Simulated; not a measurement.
# B3Te2: a trial structure relaxed, part 2 of 3

Where does B3Te2 go from the start given, anti-corundum type (R-3c, No. 167)?

DFT PBE, scalar-relativistic, plane waves, PAW. The steps go on from the part before.

## Step 3: A loose first relaxation

File input.yaml:

```yaml
crystal:
  lattice:
    - [3.0190783749, 1.7430657124, 5.4951760191]
    - [-3.0190783749, 1.7430657124, 5.4951760191]
    - [0.0, -3.486131425, 5.4951760191]
  atoms:
    - { symbol: B, position: [0.05625, 0.44375, 0.75] }
    - { symbol: B, position: [0.75, 0.05625, 0.44375] }
    - { symbol: B, position: [0.44375, 0.75, 0.05625] }
    - { symbol: B, position: [0.94375, 0.55625, 0.25] }
    - { symbol: B, position: [0.25, 0.94375, 0.55625] }
    - { symbol: B, position: [0.55625, 0.25, 0.94375] }
    - { symbol: Te, position: [0.85218, 0.85218, 0.85218] }
    - { symbol: Te, position: [0.64782, 0.64782, 0.64782] }
    - { symbol: Te, position: [0.14782, 0.14782, 0.14782] }
    - { symbol: Te, position: [0.35218, 0.35218, 0.35218] }
basis:
  ecutwfc: 420
kpoints:
  mp_grid: { grid: [6, 6, 6] }
hamiltonian:
  xc: pbe
scf:
  occupations: { method: gaussian, width: 0.1 }
  lower_state_search: "off"
output:
  forces: true
  stress: true
  eigenvalues: true
relax:
  adjacent_minimum: "off"
  f_tol: 0.04
  max_steps: 70
  cell: { stress_tol: 0.4 }
```

Command:

```console
$ dft run input.yaml --threads 1 --pin off --max-ram 2560MiB --backend cpu --events-out ev --progress --plain --runs-dir out
```

What it wrote:

```text
Warning: RAYON_NUM_THREADS=1 ignored (pool sized by the plan → 1); use --threads N
Engine: dft, aarch64-unknown-linux-gnu
Pseudopotentials: kind: paw
Pseudopotential: B, paw, valence charge 3, recommended cutoff 420 eV (normal), B.paw
Pseudopotential: Te, paw, valence charge 16, recommended cutoff 420 eV (normal), Te.paw
Functional definition: PBE
  parameter kappa = 0.804
  parameter beta = 0.06672455060314922
  exchange = pbe_x(kappa = kappa, mu = beta*pi^2/3)
  correlation = pbe_c(beta = beta)
Crystal: 10 atoms, lattice volume = 173.509 Å³
Basis set: ecut = 420 eV, 3361 PW (Γ), exchange–correlation on 90×90×90 points (8 copies of the dense FFT grid, shifted against one another)
Bands: 51, of which v1, the nominal top of the filled ones, is band 41 counted from 1 (40 counted from 0)
Symmetry: 12 space group operations
Space group: R-3c (ITA 167), of the structure as read, at distance tolerance 5.6e-5 Å
k-points: 32 of 216
Non-local potential: B, projectors of the file, l = 0: 2, l = 1: 2, l = 2: 1
Non-local potential: Te, projectors of the file, l = 0: 2, l = 1: 2, l = 2: 2, l = 3: 2
PAW form: soft (Blöchl's): semilocal exchange-correlation on the pseudo side does not see the compensation charge
PAW one-centre angular grid: B, 110 points (default); XC on 64 Gauss nodes
PAW one-centre angular grid: Te, 590 points (default); XC on 64 Gauss nodes
Initial density: superposition of atomic densities (neutral atoms: chi_scale 0, normalization atom), corrected by the library's trained network
Initial wavefunctions: pseudopotential atomic-orbital guess
Functional: x = pbe(κ = 0.804, μ = 0.2195149727645171), c = pbe(β = 0.06672455060314922)
SCF iter   1: F=—  HF=-28840.179509 eV  |F-HF|=—  |Δ(HF+E_count)|=         —  Δρ=3.18e-3  dr2=1.42e-2  ethr=1.77e-3  ⟨swp⟩=6.9  Hψ=6736  notcnv=0
preconditioner: auto → Kerker (q_TF=auto, 2.408 Å⁻¹)  [metal: Δε(μ)=0.044 eV  Ē_g=8.294 eV  σ=0.100 eV  W_gap=0.24  n_scr=46 (ndim 8)  ℏωp=18.3 eV  f_vac=0.005  D(μ)=4.85/eV (n_scr^D=26)]
SCF iter   2: F=—  HF=-28840.176121 eV  |F-HF|=—  |Δ(HF+E_count)|=   3.39e-3  Δρ=1.94e-3  dr2=6.22e-3  ethr=1.73e-5  ⟨swp⟩=2.8  Hψ=3132  notcnv=0
SCF iter   3: F=—  HF=-28840.176558 eV  |F-HF|=—  |Δ(HF+E_count)|=   4.37e-4  Δρ=5.09e-4  dr2=3.66e-4  ethr=7.59e-6  ⟨swp⟩=2.0  Hψ=2786  notcnv=0
SCF iter   4: F=—  HF=-28840.176303 eV  |F-HF|=—  |Δ(HF+E_count)|=   2.56e-4  Δρ=2.54e-4  dr2=9.80e-5  ethr=4.47e-7  ⟨swp⟩=2.0  Hψ=2703  notcnv=0
SCF iter   5: F=—  HF=-28840.176316 eV  |F-HF|=—  |Δ(HF+E_count)|=   1.35e-5  Δρ=6.98e-5  dr2=7.66e-6  ethr=1.20e-7  ⟨swp⟩=2.0  Hψ=2832  notcnv=0
SCF iter   6: F=—  HF=-28840.176320 eV  |F-HF|=—  |Δ(HF+E_count)|=   3.95e-6  Δρ=2.60e-5  dr2=7.89e-7  ethr=9.34e-9  ⟨swp⟩=2.1  Hψ=2252  notcnv=0
SCF iter   7: F=-28840.176320 eV  HF=-28840.176320 eV  |F-HF|=1.98e-8  |Δ(HF+E_count)|=   1.79e-7  Δρ=6.11e-6  dr2=4.20e-8  ethr=1.22e-10  ⟨swp⟩=8.5  Hψ=7775  notcnv=0
SCF 1 converged in 7 iterations: F = -28840.176320 eV  dr2 = 4.20e-8
relax step   1: F+E_penalty+E_count = -28840.17631982 eV  Δ(F+E_penalty+E_count) = +0.000e0 eV  max|allowed force component| = 4.337e-1 eV/Å  Δτ_max = 0.0000 Å  P = -1.714 GPa  Ω = 173.509 Å³  (7 SCF iters, dr2 threshold 1.00e-7 eV, accepted)
Crystal: 10 atoms, lattice volume = 168.168 Å³
Basis set: ecut = 420 eV, 3277 PW (Γ), exchange–correlation on 90×90×90 points (8 copies of the dense FFT grid, shifted against one another)
Initial density: handed on by an earlier stage of this run
Initial wavefunctions: those handed on with the density
iter 1 solved again at ethr=5.41e-4 eV; its pass at ethr=3.10e-3 eV (dr2=4.43e-1 eV) is discarded
SCF iter   1: F=—  HF=-28840.497706 eV  |F-HF|=—  |Δ(HF+E_count)|=         —  Δρ=1.26e-2  dr2=4.47e-1  ethr=5.41e-4  ⟨swp⟩=1.0  Hψ=8478  notcnv=0
preconditioner: auto → Kerker (q_TF=auto, 2.420 Å⁻¹)  [metal: Δε(μ)=0.013 eV  Ē_g=8.422 eV  σ=0.100 eV  W_gap=0.07  n_scr=46 (ndim 8)  ℏωp=18.6 eV  f_vac=0.000  D(μ)=6.26/eV (n_scr^D=58)]
SCF iter   2: F=—  HF=-28840.430833 eV  |F-HF|=—  |Δ(HF+E_count)|=   6.69e-2  Δρ=8.01e-3  dr2=1.97e-1  ethr=5.41e-4  ⟨swp⟩=1.1  Hψ=1635  notcnv=0
SCF iter   3: F=—  HF=-28840.381198 eV  |F-HF|=—  |Δ(HF+E_count)|=   4.96e-2  Δρ=1.32e-3  dr2=3.02e-3  ethr=2.41e-4  ⟨swp⟩=2.0  Hψ=2495  notcnv=0
SCF iter   4: F=—  HF=-28840.382203 eV  |F-HF|=—  |Δ(HF+E_count)|=   1.00e-3  Δρ=4.17e-4  dr2=6.76e-4  ethr=3.69e-6  ⟨swp⟩=2.4  Hψ=2531  notcnv=0
SCF iter   5: F=—  HF=-28840.382322 eV  |F-HF|=—  |Δ(HF+E_count)|=   1.19e-4  Δρ=1.41e-4  dr2=7.04e-5  ethr=8.24e-7  ⟨swp⟩=2.2  Hψ=2446  notcnv=0
SCF iter   6: F=—  HF=-28840.382352 eV  |F-HF|=—  |Δ(HF+E_count)|=   3.02e-5  Δρ=5.70e-5  dr2=8.28e-6  ethr=8.59e-8  ⟨swp⟩=2.1  Hψ=2325  notcnv=0
SCF iter   7: F=-28840.382357 eV  HF=-28840.382357 eV  |F-HF|=3.13e-7  |Δ(HF+E_count)|=   5.04e-6  Δρ=1.43e-5  dr2=3.86e-7  ethr=1.22e-9  ⟨swp⟩=8.1  Hψ=7281  notcnv=0
SCF 2 converged in 7 iterations: F = -28840.382357 eV  dr2 = 3.86e-7
relax step   2: F+E_penalty+E_count = -28840.38235732 eV  Δ(F+E_penalty+E_count) = -2.060e-1 eV  max|allowed force component| = 8.192e-1 eV/Å  Δτ_max = 0.1949 Å  P = -0.549 GPa  Ω = 168.168 Å³  energy of the carried Pulay correction = +2.992e-3 eV  (7 SCF iters, dr2 threshold 1.00e-6 eV, accepted)
Crystal: 10 atoms, lattice volume = 162.541 Å³
Basis set: ecut = 420 eV, 3221 PW (Γ), exchange–correlation on 90×90×90 points (8 copies of the dense FFT grid, shifted against one another)
iter 1 solved again at ethr=3.21e-4 eV; its pass at ethr=3.10e-3 eV (dr2=2.63e-1 eV) is discarded
SCF iter   1: F=—  HF=-28840.193545 eV  |F-HF|=—  |Δ(HF+E_count)|=         —  Δρ=1.12e-2  dr2=2.73e-1  ethr=3.21e-4  ⟨swp⟩=1.2  Hψ=8314  notcnv=0
preconditioner: auto → Kerker (q_TF=auto, 2.434 Å⁻¹)  [metal: Δε(μ)=0.049 eV  Ē_g=8.773 eV  σ=0.100 eV  W_gap=0.27  n_scr=46 (ndim 8)  ℏωp=18.9 eV  f_vac=0.000  D(μ)=4.94/eV (n_scr^D=32)]
SCF iter   2: F=—  HF=-28840.146846 eV  |F-HF|=—  |Δ(HF+E_count)|=   4.67e-2  Δρ=6.34e-3  dr2=9.21e-2  ethr=3.21e-4  ⟨swp⟩=1.1  Hψ=1634  notcnv=0
SCF iter   3: F=—  HF=-28840.125210 eV  |F-HF|=—  |Δ(HF+E_count)|=   2.16e-2  Δρ=9.02e-4  dr2=2.18e-3  ethr=1.12e-4  ⟨swp⟩=2.0  Hψ=2183  notcnv=0
SCF iter   4: F=—  HF=-28840.125256 eV  |F-HF|=—  |Δ(HF+E_count)|=   4.60e-5  Δρ=3.62e-4  dr2=4.00e-4  ethr=2.66e-6  ⟨swp⟩=2.0  Hψ=2186  notcnv=0
SCF iter   5: F=—  HF=-28840.125338 eV  |F-HF|=—  |Δ(HF+E_count)|=   8.10e-5  Δρ=1.18e-4  dr2=5.12e-5  ethr=4.87e-7  ⟨swp⟩=2.2  Hψ=2228  notcnv=0
SCF iter   6: F=—  HF=-28840.125355 eV  |F-HF|=—  |Δ(HF+E_count)|=   1.71e-5  Δρ=3.76e-5  dr2=3.35e-6  ethr=6.25e-8  ⟨swp⟩=2.0  Hψ=2209  notcnv=0
SCF iter   7: F=-28840.125357 eV  HF=-28840.125357 eV  |F-HF|=1.71e-7  |Δ(HF+E_count)|=   2.37e-6  Δρ=1.26e-5  dr2=3.22e-7  ethr=1.22e-9  ⟨swp⟩=7.8  Hψ=6877  notcnv=0
SCF 3 converged in 7 iterations: F = -28840.125357 eV  dr2 = 3.22e-7
relax step   3: F+E_penalty+E_count = -28840.12535719 eV  Δ(F+E_penalty+E_count) = +2.570e-1 eV  max|allowed force component| = 1.436e0 eV/Å  Δτ_max = 0.1247 Å  P = +5.846 GPa  Ω = 162.541 Å³  energy of the carried Pulay correction = +6.249e-3 eV  (7 SCF iters, dr2 threshold 1.00e-6 eV, rejected (line search))
Crystal: 10 atoms, lattice volume = 169.330 Å³
Basis set: ecut = 420 eV, 3283 PW (Γ), exchange–correlation on 90×90×90 points (8 copies of the dense FFT grid, shifted against one another)
iter 1 solved again at ethr=3.10e-4 eV; its pass at ethr=3.10e-3 eV (dr2=2.54e-1 eV) is discarded
SCF iter   1: F=—  HF=-28840.589284 eV  |F-HF|=—  |Δ(HF+E_count)|=         —  Δρ=9.31e-3  dr2=2.62e-1  ethr=3.10e-4  ⟨swp⟩=1.0  Hψ=8003  notcnv=0
preconditioner: auto → Kerker (q_TF=auto, 2.418 Å⁻¹)  [metal: Δε(μ)=0.020 eV  Ē_g=8.456 eV  σ=0.100 eV  W_gap=0.11  n_scr=46 (ndim 8)  ℏωp=18.5 eV  f_vac=0.005  D(μ)=5.94/eV (n_scr^D=52)]
SCF iter   2: F=—  HF=-28840.541443 eV  |F-HF|=—  |Δ(HF+E_count)|=   4.78e-2  Δρ=5.42e-3  dr2=9.47e-2  ethr=3.10e-4  ⟨swp⟩=1.0  Hψ=1632  notcnv=0
SCF iter   3: F=—  HF=-28840.516674 eV  |F-HF|=—  |Δ(HF+E_count)|=   2.48e-2  Δρ=9.29e-4  dr2=2.59e-3  ethr=1.15e-4  ⟨swp⟩=2.0  Hψ=2300  notcnv=0
SCF iter   4: F=—  HF=-28840.516756 eV  |F-HF|=—  |Δ(HF+E_count)|=   8.22e-5  Δρ=3.73e-4  dr2=4.80e-4  ethr=3.16e-6  ⟨swp⟩=2.0  Hψ=2184  notcnv=0
SCF iter   5: F=—  HF=-28840.516852 eV  |F-HF|=—  |Δ(HF+E_count)|=   9.59e-5  Δρ=1.28e-4  dr2=6.40e-5  ethr=5.86e-7  ⟨swp⟩=2.5  Hψ=2626  notcnv=0
SCF iter   6: F=—  HF=-28840.516877 eV  |F-HF|=—  |Δ(HF+E_count)|=   2.51e-5  Δρ=4.62e-5  dr2=5.26e-6  ethr=7.81e-8  ⟨swp⟩=2.0  Hψ=2216  notcnv=0
SCF iter   7: F=—  HF=-28840.516890 eV  |F-HF|=—  |Δ(HF+E_count)|=   1.26e-5  Δρ=1.60e-5  dr2=5.11e-7  ethr=6.42e-9  ⟨swp⟩=3.0  Hψ=3200  notcnv=0
SCF iter   8: F=—  HF=-28840.516890 eV  |F-HF|=—  |Δ(HF+E_count)|=   3.29e-7  Δρ=5.22e-6  dr2=5.48e-8  ethr=6.23e-10  ⟨swp⟩=2.0  Hψ=2934  notcnv=0
SCF iter   9: F=-28840.516890 eV  HF=-28840.516890 eV  |F-HF|=2.05e-9  |Δ(HF+E_count)|=   5.17e-8  Δρ=1.09e-6  dr2=2.19e-9  ethr=7.80e-12  ⟨swp⟩=7.0  Hψ=6773  notcnv=0
SCF 4 converged in 9 iterations: F = -28840.516890 eV  dr2 = 2.19e-9
relax step   4: F+E_penalty+E_count = -28840.51688995 eV  Δ(F+E_penalty+E_count) = -1.345e-1 eV  max|allowed force component| = 1.943e-1 eV/Å  Δτ_max = 0.0562 Å  P = -0.480 GPa  Ω = 169.330 Å³  energy of the carried Pulay correction = +2.334e-3 eV  (9 SCF iters, accepted)
Crystal: 10 atoms, lattice volume = 168.774 Å³
iter 1 solved again at ethr=1.39e-6 eV; its pass at ethr=3.10e-3 eV (dr2=1.14e-3 eV) is discarded
SCF iter   1: F=—  HF=-28840.524753 eV  |F-HF|=—  |Δ(HF+E_count)|=         —  Δρ=9.96e-4  dr2=1.26e-3  ethr=1.39e-6  ⟨swp⟩=2.4  Hψ=7535  notcnv=0
preconditioner: auto → Kerker (q_TF=auto, 2.419 Å⁻¹)  [metal: Δε(μ)=0.043 eV  Ē_g=8.477 eV  σ=0.100 eV  W_gap=0.24  n_scr=46 (ndim 8)  ℏωp=18.5 eV  f_vac=0.002  D(μ)=5.57/eV (n_scr^D=46)]
SCF iter   2: F=—  HF=-28840.524569 eV  |F-HF|=—  |Δ(HF+E_count)|=   1.84e-4  Δρ=5.47e-4  dr2=3.68e-4  ethr=1.39e-6  ⟨swp⟩=1.7  Hψ=2001  notcnv=0
SCF iter   3: F=—  HF=-28840.524531 eV  |F-HF|=—  |Δ(HF+E_count)|=   3.80e-5  Δρ=8.01e-5  dr2=9.64e-6  ethr=4.49e-7  ⟨swp⟩=2.0  Hψ=2124  notcnv=0
SCF iter   4: F=—  HF=-28840.524532 eV  |F-HF|=—  |Δ(HF+E_count)|=   1.31e-6  Δρ=2.13e-5  dr2=1.12e-6  ethr=1.22e-9  ⟨swp⟩=8.0  Hψ=7148  notcnv=0
SCF iter   5: F=-28840.524533 eV  HF=-28840.524533 eV  |F-HF|=4.68e-8  |Δ(HF+E_count)|=   3.67e-7  Δρ=6.52e-6  dr2=9.17e-8  ethr=1.22e-9  ⟨swp⟩=4.3  Hψ=5240  notcnv=0
SCF 5 converged in 5 iterations: F = -28840.524533 eV  dr2 = 9.17e-8
relax step   5: F+E_penalty+E_count = -28840.52453268 eV  Δ(F+E_penalty+E_count) = -7.643e-3 eV  max|allowed force component| = 3.149e-2 eV/Å  Δτ_max = 0.0150 Å  P = +0.045 GPa  Ω = 168.774 Å³  energy of the carried Pulay correction = +2.649e-3 eV  (5 SCF iters, dr2 threshold 1.00e-6 eV, accepted)
Initial wavefunctions: pseudopotential atomic-orbital guess (no wavefunctions were taken with the density)
iter 1 solved again at ethr=1.63e-7 eV; its pass at ethr=3.10e-3 eV (dr2=1.33e-4 eV) is discarded
SCF iter   1: F=—  HF=-28840.522021 eV  |F-HF|=—  |Δ(HF+E_count)|=         —  Δρ=4.00e-5  dr2=4.10e-7  ethr=1.63e-7  ⟨swp⟩=3.1  Hψ=10554  notcnv=0
preconditioner: auto → Kerker (q_TF=auto, 2.419 Å⁻¹)  [metal: Δε(μ)=0.043 eV  Ē_g=8.479 eV  σ=0.100 eV  W_gap=0.24  n_scr=46 (ndim 8)  ℏωp=18.5 eV  f_vac=0.002  D(μ)=5.58/eV (n_scr^D=46)]
SCF iter   2: F=—  HF=-28840.522033 eV  |F-HF|=—  |Δ(HF+E_count)|=   1.23e-5  Δρ=2.15e-5  dr2=1.26e-7  ethr=5.00e-10  ⟨swp⟩=2.1  Hψ=2956  notcnv=0
SCF iter   3: F=—  HF=-28840.522034 eV  |F-HF|=—  |Δ(HF+E_count)|=   7.86e-7  Δρ=4.28e-6  dr2=1.65e-8  ethr=1.54e-10  ⟨swp⟩=2.0  Hψ=2304  notcnv=0
SCF iter   4: F=-28840.522034 eV  HF=-28840.522034 eV  |F-HF|=9.60e-10  |Δ(HF+E_count)|=   2.83e-8  Δρ=9.36e-7  dr2=2.26e-9  ethr=7.80e-12  ⟨swp⟩=6.4  Hψ=6057  notcnv=0
SCF 6 converged in 4 iterations: F = -28840.522034 eV  dr2 = 2.26e-9
relax step   6: F+E_penalty+E_count = -28840.52203430 eV  Δ(F+E_penalty+E_count) = +2.498e-3 eV  max|allowed force component| = 3.149e-2 eV/Å  Δτ_max = 0.0000 Å  P = +0.036 GPa  Ω = 168.774 Å³  stress off target by 1.01e-1 GPa  SCF on the basis re-selected at this cell (its energy is not comparable with the rows above)  (4 SCF iters)
basis re-selected at this cell: Δ(F+E_penalty+E_count) = +2.498e-3 eV, ΔP = -0.009 GPa vs the last step (what re-selecting the basis moved, of the pressure what is left beyond the Pulay correction that the steps carried, after the strain that the cell walked since its last selection, with what the two solves' SCF thresholds leave and, on support functions, any second-order correction that the steps lacked; it is no measure of the basis error at this ecutwfc). This SCF's stress stands 1.01e-1 GPa from its target on what of the cell is left free (relax.cell.stress_tol is 4.00e-1 GPa) and its largest allowed force component is 3.15e-2 eV/Å (relax.f_tol is 4.00e-2 eV/Å): within both
SCF converged after 4 iterations
Free energy (F): -28840.522034 eV
Harris-Foulkes:  -28840.522034 eV  (|F-HF|=9.60e-10)
Internal energy: -28840.494159 eV  (E = F + TS)
E sigma→0 (E₀):  -28840.508097 eV
Entropy (-TS):   -0.027875 eV (-2.788 meV/atom)
Fermi energy:    10.460525 eV
--- Per-component energies (eV) ---
  E_band       = -931.503212
  E_kinetic    = 976.777133
  E_local      = -5081.580328  (includes V_loc(G=0)·N_el)
  E_nonlocal   = -1156.521265
  E_hartree    = 3252.286021
  E_xc         = -678.664905
  E_vxc        = -631.493312  (∫ρ·V_xc dr)
  E_paw        = -19125.762974  (= ΣΔE_a)
  E_vpaw       = -1543.254396  (= ΣTr[D̂ρ^β])
  E_aug_tail   = -0.000883  (compensation charges beyond the density's cutoff)
  E_ewald      = -7027.026958
  E_smearing   = -0.027875  (= −TS)
  E_closure    = 0.000000  (closes the sum)
  Σ components = -28840.522034   (vs F -28840.522034, Δ=0.00e0)
--- Forces (eV/Å), atoms counted from 1 ---
  atom   1  B      0.01139037     0.00000000    -0.00000000
  atom   2  B     -0.00569518     0.00986435     0.00000000
  atom   3  B     -0.00569518    -0.00986435    -0.00000000
  atom   4  B     -0.01139037     0.00000000     0.00000000
  atom   5  B      0.00569518    -0.00986435    -0.00000000
  atom   6  B      0.00569518     0.00986435     0.00000000
  atom   7  Te     0.00000000    -0.00000000     0.03148872
  atom   8  Te     0.00000000     0.00000000    -0.03148872
  atom   9  Te    -0.00000000     0.00000000    -0.03148872
  atom  10  Te    -0.00000000    -0.00000000     0.03148872
  max |Σ_I F_I| component: 1.39e-17 eV/Å
--- Stress (GPa, compression-positive) ---
        0.003012      -0.000000       0.000000
       -0.000000       0.003012      -0.000000
        0.000000      -0.000000       0.101247
  P = ⅓ Tr σ = 0.0358 GPa (0.358 kbar)
--- Band table (eV; the first three rows and the last of 32) ---
  k-point 0: bands = ["-27.7088", "-27.7053", "-27.7045", "-27.7045", "-27.7020", "-27.7020", "-27.6984", "-27.6969", "-27.6969", "-27.6950", "-27.6950", "-27.6939", "-27.6919", "-27.6919", "-27.6910", "-27.6910", "-27.6897", "-27.6897", "-27.6887", "-27.6887", "-4.8381", "-2.4811", "-2.1696", "-1.0217", "1.2011", "2.0092", "2.0092", "3.6711", "3.6711", "3.7505", "3.7505", "4.0467", "5.7532", "6.2025", "6.2025", "7.7051", "8.5445", "8.5445", "10.2610", "10.7332", "10.7332", "11.5837", "11.5837", "11.7026", "11.7026", "12.7640", "13.9426", "14.3166", "14.3166", "14.6996", "14.8433"]
  k-point 1: bands = ["-27.7088", "-27.7066", "-27.7046", "-27.7037", "-27.7026", "-27.7020", "-27.6987", "-27.6965", "-27.6965", "-27.6947", "-27.6938", "-27.6934", "-27.6929", "-27.6918", "-27.6911", "-27.6910", "-27.6900", "-27.6898", "-27.6887", "-27.6885", "-4.7081", "-2.5372", "-2.3389", "-1.2539", "1.3202", "2.0268", "2.1418", "3.0672", "3.2621", "4.2176", "4.3965", "4.4301", "6.0758", "6.4399", "6.7093", "7.2599", "7.8775", "8.3915", "10.3949", "10.6611", "10.7213", "10.9453", "11.3819", "11.5241", "12.0927", "13.1857", "13.6178", "13.8410", "14.0537", "14.2755", "14.8179"]
  k-point 2: bands = ["-27.7089", "-27.7083", "-27.7048", "-27.7039", "-27.7024", "-27.7021", "-27.6978", "-27.6965", "-27.6957", "-27.6946", "-27.6946", "-27.6928", "-27.6927", "-27.6915", "-27.6906", "-27.6906", "-27.6903", "-27.6900", "-27.6889", "-27.6888", "-4.3293", "-3.0545", "-2.3351", "-1.7106", "1.7117", "2.0576", "2.5489", "2.5934", "2.6946", "4.7720", "5.1401", "5.1694", "5.8423", "7.0532", "7.0719", "7.3681", "7.9831", "8.1423", "9.7267", "9.8769", "10.2682", "10.4346", "11.0933", "11.7790", "12.2337", "12.3279", "13.3062", "13.3287", "13.7615", "14.2211", "14.5296"]
  k-point 31: bands = ["-27.7079", "-27.7079", "-27.7040", "-27.7040", "-27.7040", "-27.7040", "-27.6953", "-27.6953", "-27.6943", "-27.6943", "-27.6943", "-27.6943", "-27.6929", "-27.6929", "-27.6929", "-27.6929", "-27.6886", "-27.6886", "-27.6886", "-27.6886", "-3.9427", "-3.9427", "-1.7399", "-1.7399", "2.3082", "2.3082", "2.3082", "2.3082", "3.4699", "3.4699", "5.9616", "5.9616", "5.9616", "5.9616", "6.4208", "6.4208", "8.7451", "8.7451", "8.7451", "8.7451", "11.1413", "11.1413", "11.4061", "11.4061", "11.4061", "11.4061", "12.9028", "12.9028", "15.0946", "15.0946", "15.0946"]
--- Relaxed structure (5 steps of the walk, 4 accepted, 1 SCFs on fresh bases) ---
  F+E_penalty+E_count = -28840.52203430 eV   max|allowed force component| = 3.149e-2 eV/Å   (the final SCF, on the basis selected at the relaxed cell)
  cell:  # Å, volume = 168.7736 Å³
    - [3.0015477569753433, 1.7329444054424283, 5.407833853714529]
    - [-3.0015477569753433, 1.7329444054424283, 5.407833853714529]
    - [-2.746262527241611e-33, -3.4658888109832686, 5.407833853682995]
  atoms:
    - { symbol: B, position: [0.021711485338964942, 0.47828851466103495, 0.7499999999999999] }
    - { symbol: B, position: [0.75, 0.021711485338964887, 0.47828851466103484] }
    - { symbol: B, position: [0.47828851466103506, 0.75, 0.021711485338964942] }
    - { symbol: B, position: [0.9782885146610351, 0.521711485338965, 0.2500000000000001] }
    - { symbol: B, position: [0.24999999999999994, 0.978288514661035, 0.5217114853389648] }
    - { symbol: B, position: [0.5217114853389649, 0.24999999999999994, 0.978288514661035] }
    - { symbol: Te, position: [0.8588574801635949, 0.8588574801635949, 0.8588574801635949] }
    - { symbol: Te, position: [0.6411425198364049, 0.6411425198364049, 0.6411425198364049] }
    - { symbol: Te, position: [0.14114251983640508, 0.14114251983640508, 0.14114251983640505] }
    - { symbol: Te, position: [0.35885748016359487, 0.35885748016359487, 0.35885748016359487] }
```

It took 2 min on 1 thread of Arm Neoverse V1, shared host; peak memory 0.55 GiB.

Step by step:

| step | E - E(step 1) (eV/cell) | largest force component (eV/Å) | pressure (GPa) | volume (Å³) |
| --- | --- | --- | --- | --- |
| 1 | 0.0000 | 0.4337 | -1.71 | 173.51 |
| 2 | -0.2060 | 0.8192 | -0.55 | 168.17 |
| 3 | 0.0510 | 1.4357 | 5.85 | 162.54 |
| 4 | -0.3406 | 0.1943 | -0.48 | 169.33 |
| 5 | -0.3482 | 0.0315 | 0.04 | 168.77 |
| 6 | -0.3457 | 0.0315 | 0.04 | 168.77 |

Step 1 is the start. Step 6 repeats the geometry before it on a plane-wave basis chosen anew for that cell, so its energy need not be comparable with the rows above. Step 3 was tried and not accepted.

Lengths and angles in the start's conventional setting:

|  | before | after | change |
| --- | --- | --- | --- |
| a (Å) | 6.038 | 6.003 | -0.6 % |
| b (Å) | 6.038 | 6.003 | -0.6 % |
| c (Å) | 16.486 | 16.224 | -1.6 % |
| volume (Å³/atom) | 17.35 | 16.88 | -2.7 % |
| shortest distance (Å) | 2.353 | 2.400 | +2.0 % |
| space group (0.01 Å) | R-3c | R-3c | same |

The run keeps the 12 symmetry operations of the start, so it could not have lowered the symmetry.

(Part 2 of 3 ends here.)
